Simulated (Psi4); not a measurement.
**CH2FI (SMILES FCI): DSD-PBEP86/def2-SVP (core potential, density fitting for correlation)**

What is the energy change on altering one bond length of CH2FI at DSD-PBEP86/def2-SVP (core potential, density fitting for correlation)? 

The calculation is run with Psi4 1.11.

1 further run of the same task is left out (it didn't finish).

## 1. The molecule

The species is CH2FI (5 atoms), meant as a singlet with charge 0. SMILES: `FCI`. Geometry: relaxed at PBE0-D4/def2-TZVP.

Bond lengths: F1–C2 1.353 Å, C2–I3 2.142 Å, C2–H4 1.088 Å, C2–H5 1.088 Å. Angles: F1–C2–I3 111.0°, F1–C2–H4 109.9°, F1–C2–H5 109.9°, I3–C2–H4 106.6°, I3–C2–H5 106.6°, H4–C2–H5 112.7°.

## 2. A single-point energy at DSD-PBEP86/def2-SVP (core potential, density fitting for correlation)

Input file job.in:

```
memory 1.6 GB

molecule m {
  0 1
  F      2.26067936     1.34340630    -0.33164693
  C      0.30349002    -0.21561775     0.19539768
  I     -3.08459995     1.03538094    -1.63310132
  H      0.69560819    -2.10137545    -0.52383208
  H     -0.08069131    -0.20068891     2.21513696
  units au
  symmetry c1
}

set {
  reference rks
  puream true
  e_convergence 1e-09
  d_convergence 1e-08
  scf_type pk
  dft_radial_points 99
  dft_spherical_points 590
  num_frozen_docc 6
}

result = energy("dsd-pbep86/def2-SVP")
```

On the command line:

```
psi4 -i job.in -o job.out -n 1
```

job.out:

```text
[...]
    !!!  WARNING: ECP capability is in beta. Please check occupations closely.  !!!
[...]
  Running in c1 symmetry.
[...]
  Nuclear repulsion =  119.814502273818121
[...]
  Multiplicity = 1
[...]
  Nalpha       = 21
  Nbeta        = 21
[...]
    Number of basis functions: 64
[...]
   @RKS iter   1:  -435.65533989427399   -3.41419e+00   6.31474e-03 ADIIS/DIIS
[...]
   @RKS iter  12:  -435.75013715914957   -1.81899e-12   2.51009e-09 DIIS
[...]
    Orbital Energies [Eh]
    ---------------------
    Doubly Occupied:
       1A    -25.743868     2A    -11.005648     3A     -7.430800
       4A     -5.347533     5A     -5.334191     6A     -5.333761
       7A     -2.166969     8A     -2.161807     9A     -2.161428
      10A     -2.148701    11A     -2.148697    12A     -1.474320
      13A     -0.918079    14A     -0.796605    15A     -0.671551
      16A     -0.660876    17A     -0.615551    18A     -0.511644
      19A     -0.426960    20A     -0.346796    21A     -0.340984
[...]
  @RKS Final Energy:  -435.75013715914957
   => Energetics <=
    Nuclear Repulsion Energy =            119.8145022738181211
    One-Electron Energy =                -947.7672085033550502
    Two-Electron Energy =                 403.3601676958019766
    DFT Exchange-Correlation Energy =     -11.1575986254145949
    Empirical Dispersion Energy =           0.0000000000000000
    VV10 Nonlocal Energy =                  0.0000000000000000
    Total Energy =                       -435.7501371591495740
[...]
 Multipole Moments:
 ------------------------------------------------------------------------------------
     Multipole            Electronic (a.u.)      Nuclear  (a.u.)        Total (a.u.)
 ------------------------------------------------------------------------------------
 L = 1.  Multiply by 2.5417464519 to convert [e a0] to [Debye]
 Dipole X            :        -36.1278514           36.0756482           -0.0522032
 Dipole Y            :          4.9432973           -5.5434282           -0.6001309
 Dipole Z            :        -13.6712798           14.0729227            0.4016429
 Magnitude           :                                                    0.7240161
[...]
```

It took 13 s on 1 thread of AMD EPYC 7R43 (Zen 3), shared host; peak memory 0.69 GiB.

## 3. The distorted shape, same level

Input file job.json:

```json
{
 "schema_name": "qcschema_input",
 "schema_version": 1,
 "molecule": {
  "schema_name": "qcschema_molecule",
  "schema_version": 2,
  "symbols": ["F", "C", "I", "H", "H"],
  "geometry": [2.55432768, 1.57731471, -0.41072252, 0.30349002, -0.21561775, 0.19539768, -3.08459995, 1.03538094, -1.63310132, 0.69560819, -2.10137545, -0.52383208, -0.08069131, -0.20068891, 2.21513696],
  "molecular_charge": 0,
  "molecular_multiplicity": 1,
  "fix_symmetry": "c1",
  "fix_com": true,
  "fix_orientation": true
 },
 "driver": "energy",
 "model": {
  "method": "dsd-pbep86",
  "basis": "def2-SVP"
 },
 "keywords": {
  "reference": "rks",
  "puream": true,
  "e_convergence": 1e-09,
  "d_convergence": 1e-08,
  "scf_type": "pk",
  "dft_radial_points": 99,
  "dft_spherical_points": 590,
  "num_frozen_docc": 6
 }
}
```

On the command line:

```
psi4 --qcschema job.json -n 1 --memory 1600MB
```

stdout:

```text
[...]
    !!!  WARNING: ECP capability is in beta. Please check occupations closely.  !!!
[...]
  Running in c1 symmetry.
[...]
  Nuclear repulsion =  114.664043864835676
[...]
  Multiplicity = 1
[...]
  Nalpha       = 21
  Nbeta        = 21
[...]
    Number of basis functions: 64
[...]
   @RKS iter   1:  -435.63221107773688   -3.71413e+00   6.32536e-03 DIIS/ADIIS
[...]
   @RKS iter  12:  -435.72416210463541   -3.52429e-12   3.10451e-09 DIIS
[...]
    Orbital Energies [Eh]
    ---------------------
    Doubly Occupied:
       1A    -25.715379     2A    -11.017360     3A     -7.442692
       4A     -5.359935     5A     -5.345837     6A     -5.345257
       7A     -2.179287     8A     -2.173937     9A     -2.173425
      10A     -2.159969    11A     -2.159962    12A     -1.386331
      13A     -0.925696    14A     -0.793495    15A     -0.628338
      16A     -0.595349    17A     -0.563471    18A     -0.515241
      19A     -0.445899    20A     -0.354855    21A     -0.349778
[...]
  @RKS Final Energy:  -435.72416210463541
   => Energetics <=
    Nuclear Repulsion Energy =            114.6640438648356763
    One-Electron Energy =                -937.6608292123386263
    Two-Electron Energy =                 398.4064778124422901
    DFT Exchange-Correlation Energy =     -11.1338545695747193
    Empirical Dispersion Energy =           0.0000000000000000
    VV10 Nonlocal Energy =                  0.0000000000000000
    Total Energy =                       -435.7241621046354112
[...]
 Multipole Moments:
 ------------------------------------------------------------------------------------
     Multipole            Electronic (a.u.)      Nuclear  (a.u.)        Total (a.u.)
 ------------------------------------------------------------------------------------
 L = 1.  Multiply by 2.5417464519 to convert [e a0] to [Debye]
 Dipole X            :         51.2357791          -51.6901926           -0.4544136
 Dipole Y            :        -37.2313058           36.4845850           -0.7467207
 Dipole Z            :         42.0496998          -41.6603447            0.3893551
 Magnitude           :                                                    0.9569122
[...]
```

The result, in JSON:

```text
{
 "driver": "energy",
 "model": {
  "method": "dsd-pbep86",
  "basis": "def2-SVP"
 },
 "success": true,
 "return_result": -435.9621522872811,
 "properties": {
  "calcinfo_nbasis": 64,
  "calcinfo_nmo": 64,
  "calcinfo_nalpha": 21,
  "calcinfo_nbeta": 21,
  "calcinfo_natom": 5,
  "nuclear_repulsion_energy": 114.66404386483568,
  "return_energy": -435.9621522872811,
  "scf_one_electron_energy": -937.6608292123386,
  "scf_two_electron_energy": 398.4064778124423,
  "scf_xc_energy": -11.13385456957472,
  "scf_dipole_moment": [-0.4544135643679823, -0.7467207393381727, 0.38935512704964026],
  "scf_total_energy": -435.7241621046354,
  "scf_iterations": 12
 }
}
```

Wall time 14 s (1 thread of AMD EPYC 7R43 (Zen 3), shared host); peak memory 0.68 GiB.

## 4. Summary of results

Level: DSD-PBEP86/def2-SVP (core potential, density fitting for correlation), 6 core orbitals frozen.

| quantity | value |
| --- | --- |
| first shape: total energy | -435.98290 Eh |
| first shape: HOMO energy (SCF part's orbitals) | -9.28 eV |
| first shape: LUMO energy (SCF part's orbitals) | 1.24 eV |
| first shape: HOMO–LUMO gap (SCF part's orbitals) | 10.52 eV |
| distorted shape: total energy | -435.96215 Eh |
| distorted shape: HOMO energy (SCF part's orbitals) | -9.52 eV |
| distorted shape: LUMO energy (SCF part's orbitals) | 0.87 eV |
| distorted shape: HOMO–LUMO gap (SCF part's orbitals) | 10.39 eV |
| energy change with the F1–C2 bond stretched from 1.353 to 1.556 Å | 0.564 eV |

With the F1–C2 bond stretched from 1.353 to 1.556 Å the energy rises by 0.56 eV (54.5 kJ/mol). The first shape isn't relaxed at this level, so the change isn't measured from a minimum.
